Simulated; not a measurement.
**Cl₂Ge with the probe Li+: a probe moved round a molecule**

Method: RKS PBE0-D4/def2-TZVP; program: unnamed code.

## Step 1: The system as given

SMILES `[Cl][Ge][Cl]`, 3 atoms, charge 0, spin multiplicity 1.

Atoms are counted from 1 here; the program's logs count them from 0.

Bond lengths: Cl1–Ge2 2.214 Å, Ge2–Cl3 2.214 Å. Angles: Cl1–Ge2–Cl3 100.9°.

Coordinates:

```mol
Cl2Ge
  3D, bonds by distance, orders not assigned

  3  2  0  0  0  0  0  0  0  0999 V2000
   -0.0377   -1.7406    0.4166 Cl  0  0
   -0.4319    0.0395   -0.8388 Ge  0  0
    0.4586    1.6364    0.4089 Cl  0  0
  1  2  8  0
  2  3  8  0
M  END
```

## Step 4: The grid

The probe is moved over the molecule's main plane (x and y are the axes of that plane, centred on the molecule).

First coordinate, x of the probe's Li atom: 15 values from −4.83 Å. Second coordinate, y of the probe's Li atom: 13 values from −4.14 Å.

Nothing else is relaxed (molecule and probe rigid). Energies count from molecule and probe far apart, each relaxed in its own basis (no counterpoise correction). Points are written as (first, second).

The probe Li+ moves over a plane: the molecule's main plane. The molecule is turned into the frame of its main axes, as the inputs below show.

(The set-up runs are not shown.)

## Step 5: Point (0.00 Å, 2.07 Å)

File input.yaml:

```yaml
crystal:
  periodic: [false, false, false]
  atoms:
    - { symbol: Cl, position_ang: [1.671312, 0.467378, 0.0] }
    - { symbol: Ge, position_ang: [-1.0e-06, -0.934757, 0.0] }
    - { symbol: Cl, position_ang: [-1.671312, 0.467379, 0.0] }
    - { symbol: Li, position_ang: [0.0, 2.07, 0.0] }
total_charge: 1
basis:
  gaussian: { orbitals: def2-TZVP }
hamiltonian:
  xc: pbe0
  dispersion: d4
output:
  forces: true
```

Run with:

```bash
> dft run input.yaml --threads 1 --pin off --max-ram 2560MiB --backend cpu --events-out ev --progress --plain --runs-dir out
```

**Question.** How long does this run take on 1 thread of Intel Xeon 6975P-C (Granite Rapids), shared host, and how much memory does it need?

About 3.4 s, with a peak of 0.33 GiB.
